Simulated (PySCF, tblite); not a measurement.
**C6H14FGaO: geometry, infrared bands and NMR shifts**

Wanted: the infrared bands and NMR shifts of C6H14FGaO (`CC[C@@H]1CC[C@H](F)[O+]1[GaH3-]`), by calculation.

Computed with tblite 0.8.0 and PySCF 2.14.0, with density-fitted response routines of our own, on a single molecule in the gas phase. Atoms count from 0, in the outputs and in this text.

## Step 1: Starting geometry

23 atoms, charge 0, multiplicity 1; geometry from: force field or distance geometry start.

Bonds of the start (Å): C0–C1 1.54, C1–C2 1.48, C2–C3 1.51, C3–C4 1.51, C4–C5 1.51, C5–F6 1.36, C5–O7 1.42, O7–Ga8 1.81, O7–C2 1.40, C0–H9 1.11, C0–H10 1.12, C0–H11 1.09, C1–H12 1.11, C1–H13 1.10, C2–H14 1.10, C3–H15 1.11, C3–H16 1.09, C4–H17 1.11, C4–H18 1.10, C5–H19 1.12, Ga8–H20 1.64, Ga8–H21 1.61, Ga8–H22 1.62.

## Step 2: Optimising the geometry with GFN2-xTB

What the job is given:

```
{"job": {"kind": "relax", "xc": "GFN2-xTB", "basis": "xTB"}, "charge": 0, "multiplicity": 1}
C      2.445200     0.470900     0.520100
C      1.593700    -0.297700    -0.513200
C      0.356200    -0.707200     0.197400
C     -0.631500    -1.476800    -0.643100
C     -1.921600    -0.736500    -0.363600
C     -1.631400    -0.220600     1.026000
F     -2.531100     0.687800     1.491300
O     -0.345600     0.344900     0.790400
Ga    -0.457400     1.814400    -0.264400
H      3.088100    -0.284900     1.028600
H      1.733400     0.937600     1.247500
H      3.051600     1.219500     0.003900
H      2.209100    -1.163000    -0.821000
H      1.464500     0.397300    -1.354300
H      0.633900    -1.355500     1.048000
H     -0.753300    -2.507800    -0.245000
H     -0.365000    -1.556400    -1.697000
H     -2.065300     0.098700    -1.083600
H     -2.781000    -1.419100    -0.380000
H     -1.511300    -1.117200     1.692800
H     -1.957000     2.471100    -0.153900
H     -0.209300     1.511100    -1.824600
H      0.580400     2.916500     0.308000
```

Run with:

```
OMP_NUM_THREADS=1 python probes_run.py task.json out
```

This one command runs all jobs of the session in turn.

The program printed:

```text
step      E/eV     max force
  0    -815.35851    3.237
  1    -815.71819    2.467
  2    -816.02043    1.109
  3    -816.11116    0.697
  4    -816.19432    0.703
  5    -816.23876    0.608
  6    -816.26948    0.406
  7    -816.29589    0.405
  8    -816.31667    0.387
  9    -816.33230    0.308
 10    -816.34841    0.286
 11    -816.36819    0.311
 12    -816.38880    0.380
 13    -816.40725    0.376
 14    -816.42422    0.331
 15    -816.43916    0.275
 16    -816.44911    0.203
 17    -816.45560    0.210
 18    -816.46134    0.221
 19    -816.46847    0.207
 20    -816.47885    0.286
 21    -816.49161    0.273
 22    -816.50387    0.221
 23    -816.51435    0.224
 24    -816.52499    0.220
 25    -816.53466    0.206
 26    -816.54289    0.216
 27    -816.55137    0.258
 28    -816.56109    0.243
 29    -816.57080    0.195
 30    -816.57860    0.189
 31    -816.58475    0.188
 32    -816.59020    0.175
 33    -816.59351    0.198
 34    -816.59844    0.155
 35    -816.60211    0.106
 36    -816.60583    0.133
 37    -816.60889    0.131
 38    -816.61231    0.116
 39    -816.61484    0.101
 40    -816.61698    0.106
 41    -816.61901    0.113
 42    -816.62111    0.093
 43    -816.62311    0.089
 44    -816.62496    0.082
 45    -816.62673    0.080
 46    -816.62862    0.091
 47    -816.63081    0.104
 48    -816.63331    0.108
 49    -816.63590    0.100
 50    -816.63842    0.105
 51    -816.64072    0.109
 52    -816.64339    0.125
 53    -816.64670    0.108
 54    -816.65117    0.117
 55    -816.65477    0.120
 56    -816.65960    0.118
 57    -816.66357    0.110
 58    -816.66698    0.114
 59    -816.67011    0.108
 60    -816.67338    0.122
 61    -816.67553    0.154
 62    -816.67818    0.094
 63    -816.67998    0.093
 64    -816.68214    0.097
 65    -816.68566    0.123
 66    -816.69079    0.166
 67    -816.69613    0.186
 68    -816.70044    0.173
 69    -816.70444    0.174
 70    -816.70570    0.232
 71    -816.71370    0.178
 72    -816.71947    0.152
 73    -816.72827    0.154
 74    -816.73378    0.168
 75    -816.73915    0.165
 76    -816.74597    0.130
 77    -816.74879    0.110
 78    -816.75120    0.105
 79    -816.75319    0.088
 80    -816.75433    0.068
 81    -816.75509    0.064
 82    -816.75595    0.080
 83    -816.75694    0.084
 84    -816.75810    0.075
 85    -816.75965    0.097
 86    -816.76197    0.106
 87    -816.76502    0.110
 88    -816.76812    0.102
 89    -816.77079    0.112
 90    -816.77359    0.129
 91    -816.77660    0.135
 92    -816.78019    0.150
 93    -816.78326    0.124
 94    -816.78586    0.097
 95    -816.78780    0.108
 96    -816.78994    0.094
 97    -816.79150    0.084
 98    -816.79277    0.068
 99    -816.79363    0.062
100    -816.79428    0.066
101    -816.79485    0.053
102    -816.79546    0.051
103    -816.79591    0.054
104    -816.79632    0.052
105    -816.79664    0.049
106    -816.79698    0.047
107    -816.79747    0.050
108    -816.79819    0.057
109    -816.79908    0.051
110    -816.80001    0.057
111    -816.80086    0.057
112    -816.80160    0.050
113    -816.80228    0.054
114    -816.80302    0.064
115    -816.80385    0.054
116    -816.80469    0.058
117    -816.80537    0.054
118    -816.80594    0.049
119    -816.80652    0.053
120    -816.80699    0.037
121    -816.80732    0.047
122    -816.80767    0.047
123    -816.80810    0.043
124    -816.80858    0.051
125    -816.80901    0.046
126    -816.80937    0.049
127    -816.80976    0.049
128    -816.81026    0.056
129    -816.81078    0.055
130    -816.81124    0.049
131    -816.81165    0.054
132    -816.81214    0.052
133    -816.81271    0.052
134    -816.81332    0.044
135    -816.81383    0.045
136    -816.81433    0.052
137    -816.81496    0.060
138    -816.81588    0.072
139    -816.81700    0.073
140    -816.81804    0.046
141    -816.81872    0.046
142    -816.81920    0.069
143    -816.81968    0.052
144    -816.82031    0.047
145    -816.82098    0.043
146    -816.82137    0.046
147    -816.82181    0.057
148    -816.82229    0.068
149    -816.82292    0.059
150    -816.82354    0.061
151    -816.82408    0.052
152    -816.82441    0.038
153    -816.82464    0.043
154    -816.82484    0.030
155    -816.82502    0.026
156    -816.82518    0.027
157    -816.82531    0.026
158    -816.82542    0.022
159    -816.82556    0.021
160    -816.82575    0.027
161    -816.82597    0.034
162    -816.82620    0.038
163    -816.82641    0.032
164    -816.82667    0.031
165    -816.82702    0.043
166    -816.82744    0.048
167    -816.82783    0.042
168    -816.82815    0.034
169    -816.82843    0.032
170    -816.82870    0.034
171    -816.82898    0.031
172    -816.82924    0.035
173    -816.82946    0.037
174    -816.82966    0.030
175    -816.82983    0.027
176    -816.82996    0.022
177    -816.83005    0.018
178    -816.83012    0.015
179    -816.83019    0.015
180    -816.83028    0.017
181    -816.83038    0.017
182    -816.83047    0.020
183    -816.83055    0.019
184    -816.83064    0.016
185    -816.83071    0.012
186    -816.83075    0.013
187    -816.83079    0.015
188    -816.83084    0.018
189    -816.83091    0.021
190    -816.83100    0.018
191    -816.83111    0.023
192    -816.83121    0.022
193    -816.83130    0.023
194    -816.83139    0.020
195    -816.83146    0.013
196    -816.83150    0.012
197    -816.83154    0.015
198    -816.83158    0.016
199    -816.83161    0.011
200    -816.83163    0.009
```

Step by step: (not every step is listed)

```
step  energy from step 0 (eV)  largest force (eV/Å)
   0                   0.0000                3.2372
   1                  -0.3597                2.4675
   2                  -0.6619                1.1086
   3                  -0.7527                0.6972
   4                  -0.8358                0.7033
   5                  -0.8802                0.6081
   6                  -0.9110                0.4064
   7                  -0.9374                0.4049
   8                  -0.9582                0.3874
  26                  -1.1844                0.2157
  44                  -1.2664                0.0820
  62                  -1.3197                0.0940
  80                  -1.3958                0.0678
  98                  -1.4343                0.0676
 116                  -1.4462                0.0580
 134                  -1.4548                0.0441
 152                  -1.4659                0.0376
 170                  -1.4702                0.0338
 188                  -1.4723                0.0181
 195                  -1.4729                0.0129
 196                  -1.4730                0.0117
 197                  -1.4730                0.0150
 198                  -1.4731                0.0157
 199                  -1.4731                0.0108
 200                  -1.4731                0.0087
```

Distances of close pairs at the start and the end, largest changes first:

```
   bond  before (Å)  after (Å)  change (Å)
 O7–Ga8       1.812      2.190      +0.378
Ga8–H20       1.641      1.546      -0.095
Ga8–H22       1.618      1.555      -0.064
Ga8–H21       1.609      1.548      -0.061
  C2–O7       1.397      1.451      +0.055
  C1–C2       1.485      1.523      +0.038
  C5–O7       1.424      1.387      -0.037
 C0–H10       1.120      1.089      -0.031
```

The final coordinates are the input of the step that follows.

## Step 3: Infrared spectrum with GFN2-xTB

What the job is given:

```
{"job": {"kind": "ir", "xc": "GFN2-xTB", "basis": "xTB"}, "charge": 0, "multiplicity": 1}
C      2.652141     0.231158     0.532193
C      1.587369    -0.171084    -0.479240
C      0.335539    -0.722676     0.190401
C     -0.554460    -1.579765    -0.707536
C     -1.898817    -1.475289     0.007065
C     -1.868098    -0.025192     0.472404
F     -2.404419     0.785025    -0.523115
O     -0.540933     0.347235     0.630731
Ga    -0.534386     2.421023    -0.074283
H      2.993492    -0.633522     1.098332
H      2.249589     0.968502     1.224430
H      3.504731     0.669385     0.020608
H      1.984105    -0.937442    -1.149002
H      1.297765     0.700122    -1.077521
H      0.612250    -1.288722     1.093675
H     -0.193693    -2.601230    -0.797180
H     -0.619519    -1.125134    -1.698140
H     -2.754628    -1.657127    -0.638823
H     -1.942310    -2.143554     0.867189
H     -2.449827     0.203413     1.373627
H     -1.731555     2.950106     0.748195
H     -0.585598     2.320956    -1.618206
H      0.856510     2.790798     0.514276
```

The program printed:

```text
mode    cm-1     km/mol
  1      37.8      0.12
  2     105.4      0.17
  3     122.8      0.37
  4     140.3      5.12
  5     156.3     12.09
  6     158.6      7.92
  7     206.2      2.89
  8     248.9      1.64
  9     268.1      2.43
 10     377.9      1.22
 11     400.9     28.03
 12     429.7     28.57
 13     455.8      5.74
 14     489.6     60.11
 15     498.3     64.69
 16     584.3      1.73
 17     648.3    455.92
 18     737.0      7.44
 19     745.0    343.89
 20     787.9     95.15
 21     799.2    220.12
 22     820.4     70.79
 23     872.3     34.61
 24     914.6     69.67
 25     950.9     30.10
 26     979.7     89.81
 27    1000.2     13.40
 28    1035.0     22.15
 29    1061.8     42.23
 30    1090.3     35.43
 31    1100.2     18.41
 32    1107.1     30.80
 33    1143.0      0.79
 34    1159.6     16.95
 35    1169.1      8.73
 36    1234.2      5.22
 37    1246.4      8.41
 38    1260.9     16.59
 39    1279.6      4.16
 40    1288.7     12.17
 41    1296.1      6.70
 42    1310.5      2.57
 43    1354.1      3.66
 44    1409.1      6.59
 45    1440.3      6.71
 46    1451.4      5.55
 47    1468.0      5.72
 48    1488.9      5.50
 49    1492.4      5.90
 50    1670.1      8.22
 51    1721.2    590.01
 52    1753.3    577.18
 53    2863.2     38.31
 54    2917.2     22.45
 55    2931.3     23.90
 56    2975.7     23.03
 57    2989.2      7.26
 58    3006.3     25.08
 59    3026.3     18.18
 60    3026.7     42.84
 61    3037.2     18.05
 62    3038.7      9.59
 63    3052.2     19.79
```

The strongest bands and the atoms that carry them (share of the mass-weighted mode):

```
cm⁻¹  km/mol                                  atoms
 648   455.9           H22 34 %, H21 33 %, H20 30 %
 745   343.9                     H21 57 %, H20 29 %
 788    95.2  H12 17 %, H13 14 %, H22 12 %, O7 11 %
 799   220.1                     H22 38 %, H20 29 %
 820    70.8    C5 21 %, F6 19 %, H18 14 %, C4 12 %
 980    89.8             H11 15 %, C2 14 %, C5 14 %
1721   590.0                     H22 64 %, H21 25 %
1753   577.2                     H20 65 %, H21 33 %
```

## Step 4: Shielding tensors: PBE0/pcSseg-1

The job, as its differences from that of step 3:

```diff
@@ -1,2 +1,2 @@
-{"job": {"kind": "ir", "xc": "GFN2-xTB", "basis": "xTB"}, "charge": 0, "multiplicity": 1}
+{"job": {"kind": "nmr", "xc": "PBE0", "basis": "pcSseg-1"}, "charge": 0, "multiplicity": 1}
 C      2.652141     0.231158     0.532193
```

With the program's defaults for keys left out, this is: GIAO PBE0/pcSseg-1 NMR shielding, non-relativistic, gas phase.

The program printed:

```text
coarse grid: 83584 points
cycle   1  E = -2335.8527634987  dE =  5.127e-01  |g| = 1.140e+00  |ddm| = 4.153e+00
cycle   2  E = -2335.7647922279  dE =  8.797e-02  |g| = 1.385e+00  |ddm| = 1.278e+00
cycle   3  E = -2335.9939932199  dE = -2.292e-01  |g| = 1.334e-01  |ddm| = 7.789e-01
cycle   4  E = -2335.9963630434  dE = -2.370e-03  |g| = 6.177e-02  |ddm| = 1.039e-01
cycle   5  E = -2335.9969179320  dE = -5.549e-04  |g| = 8.049e-03  |ddm| = 4.419e-02
cycle   6  E = -2335.9969258804  dE = -7.948e-06  |g| = 3.540e-03  |ddm| = 8.178e-03
cycle   7  E = -2335.9969281580  dE = -2.278e-06  |g| = 7.990e-04  |ddm| = 2.666e-03
final grid: 178560 points
cycle   8  E = -2335.9969281845  dE = -9.786e-08  |g| = 1.223e-03  |ddm| = 3.913e-03
cycle   9  E = -2335.9969277531  dE =  4.315e-07  |g| = 2.045e-03  |ddm| = 2.033e-03
cycle  10  E = -2335.9969284268  dE = -6.738e-07  |g| = 4.840e-05  |ddm| = 1.275e-03
cycle  11  E = -2335.9969284272  dE = -3.702e-10  |g| = 2.419e-05  |ddm| = 6.211e-05
converged SCF energy = -2335.9969284272

GIAO shielding tensors (ppm)
atom      isotropic    diamagn.    paramagn.     s11        s22        s33       span
  0 C      169.867     246.461     -76.594    156.276    168.270    185.057     28.781
  1 C      156.094     249.361     -93.267    147.426    147.871    172.984     25.558
  2 C       92.286     247.285    -154.999     48.611     94.680    133.567     84.956
  3 C      154.292     251.053     -96.761    130.217    156.528    176.131     45.913
  4 C      150.516     253.555    -103.040    129.149    152.852    169.545     40.396
  5 C       69.750     241.286    -171.536     47.063     73.908     88.279     41.216
  6 F      271.428     478.349    -206.921    136.267    279.677    398.342    262.075
  7 O      216.354     403.359    -187.005    141.391    229.449    278.221    136.830
  8 Ga    1450.509    2638.402   -1187.893   1382.146   1422.239   1547.140    164.994
  9 H       30.870      29.479       1.391     26.465     28.553     37.593     11.127
 10 H       29.683      30.444      -0.762     24.366     30.539     34.143      9.778
 11 H       30.483      27.936       2.547     25.916     27.279     38.254     12.338
 12 H       30.046      31.589      -1.543     23.930     30.537     35.670     11.740
 13 H       28.929      32.360      -3.431     25.258     28.995     32.533      7.275
 14 H       27.726      33.692      -5.966     24.489     26.333     32.356      7.867
 15 H       30.003      31.143      -1.140     25.318     27.666     37.025     11.707
 16 H       29.624      32.386      -2.761     26.485     28.265     34.123      7.638
 17 H       29.395      29.418      -0.022     25.181     26.553     36.451     11.270
 18 H       29.715      30.799      -1.085     25.465     26.948     36.731     11.266
 19 H       25.684      29.066      -3.382     22.724     23.923     30.405      7.680
 20 H       26.952      29.570      -2.618     19.761     24.147     36.947     17.185
 21 H       26.830      30.244      -3.414     20.553     24.239     35.699     15.146
 22 H       26.956      30.487      -3.531     19.427     25.413     36.029     16.602
```

Run time: 58 s. Hardware: 1 thread of Arm Neoverse V2, shared host; peak memory 1.1 GiB.

The references, computed at this level on geometries of the same kind, shield at (ppm): 1H TMS 31.72, 13C TMS 186.9, 19F CFCl3 170.9, 17O H2O 336.1. Their shielding less the atom's gives the shift. The references are single molecules in the gas phase, so shifts against H2O, NH3, PH3, H3PO4 or CFCl3 are not on the usual liquid scales and can be off by tens of ppm. Atoms listed in one row are averaged.

```
        atoms                              environment  σ (ppm)  δ (ppm)
           C5                 sp3 CH bonded to F and O     69.8    117.2
           C2                       sp3 CH bonded to O     92.3     94.6
           C4                        sp3 CH2 in a ring    150.5     36.4
           C3                        sp3 CH2 in a ring    154.3     32.6
           C1                                  sp3 CH2    156.1     30.8
           C0                            methyl carbon    169.9     17.1
          H19  hydrogen on an sp3 CH bonded to F and O    25.68     6.03
H20, H21, H22             hydrogen on a Ga bonded to O    26.91     4.80
          H14        hydrogen on an sp3 CH bonded to O    27.73     3.99
          H13                   hydrogen on an sp3 CH2    28.93     2.79
          H17         hydrogen on an sp3 CH2 in a ring    29.40     2.32
          H16         hydrogen on an sp3 CH2 in a ring    29.62     2.09
          H18         hydrogen on an sp3 CH2 in a ring    29.71     2.00
          H15         hydrogen on an sp3 CH2 in a ring    30.00     1.71
          H12                   hydrogen on an sp3 CH2    30.05     1.67
 H9, H10, H11              hydrogen on a methyl carbon    30.35     1.37
           F6                fluorine on an sp3 carbon    271.4   -100.5
           O7           donor oxygen of a Lewis adduct    216.4    119.7
          Ga8                      Ga bonded to O, 3 H     1451        –
```

The run also stored atomic charges by several schemes (e):

```
atoms  Mulliken    IAO  Hirshfeld  ESP fit
   C0     -0.26  -0.42      -0.12    -0.35
   C1     -0.26  -0.25      -0.07     0.12
   C2      0.03   0.09       0.06     0.14
   C3     -0.19  -0.28      -0.07    -0.07
   C4     -0.23  -0.29      -0.08    -0.21
   C5      0.45   0.34       0.14     0.32
   F6     -0.32  -0.29      -0.07    -0.23
   O7     -0.61  -0.32      -0.07    -0.34
  Ga8      0.32   0.26       0.23     0.58
```

Mayer bond orders: C0–C1 1.06, C1–C2 1.01, C2–C3 1.01, C3–C4 1.02, C4–C5 1.02, C5–F6 0.85, C5–O7 0.91, O7–Ga8 0.17, O7–C2 0.76.

Ring of atoms C2, C3, C4, C5, O7: NICS(0) -7.5, NICS(1) -3.9, NICS(1)zz -3.9 ppm (means of both faces).

## Step 5: Outcome

| quantity | value |
| --- | --- |
| strongest single infrared mode (GFN2-xTB) | 1721 cm⁻¹, 590 km/mol |
| zero-point energy (GFN2-xTB) | 114.1 kcal/mol |
| 13C shifts against TMS (PBE0/pcSseg-1) | 117.2, 94.6, 36.4, 32.6, 30.8, 17.1 ppm |
| 1H shifts against TMS (PBE0/pcSseg-1, means over atoms taken as alike) | 6.03, 4.80, 3.99, 2.79, 2.32, 2.09, 2.00, 1.71, 1.67, 1.37 ppm |
| 19F shifts against CFCl3 (PBE0/pcSseg-1) | -100.5 ppm |
| 17O shifts against H2O (PBE0/pcSseg-1) | 119.7 ppm |
| shieldings of Ga (PBE0/pcSseg-1) | Ga8 1450.5 ppm |

In words: Over 200 steps the energy fell by 1.473 eV; of the close pairs, O7–Ga8 changed most, 1.812 to 2.190 Å. No mode is imaginary among the 63: a minimum at this level. The strongest single mode, at 1721 cm⁻¹, moves mainly H22. GFN2-xTB is a fitted tight-binding method: band positions and strengths are rough. Its intensities can rank the bands wrongly. The most deshielded hydrogen is H19 (hydrogen on an sp3 CH bonded to F and O), at 6.03 ppm: its carbon carries F and O, which withdraws density. At PBE0/pcSseg-1: Shielding is most anisotropic at F6 (span 262 ppm, paramagnetic term -207 ppm). Spin-orbit coupling is left out, which matters for shieldings and couplings at and beside the heavy atoms.
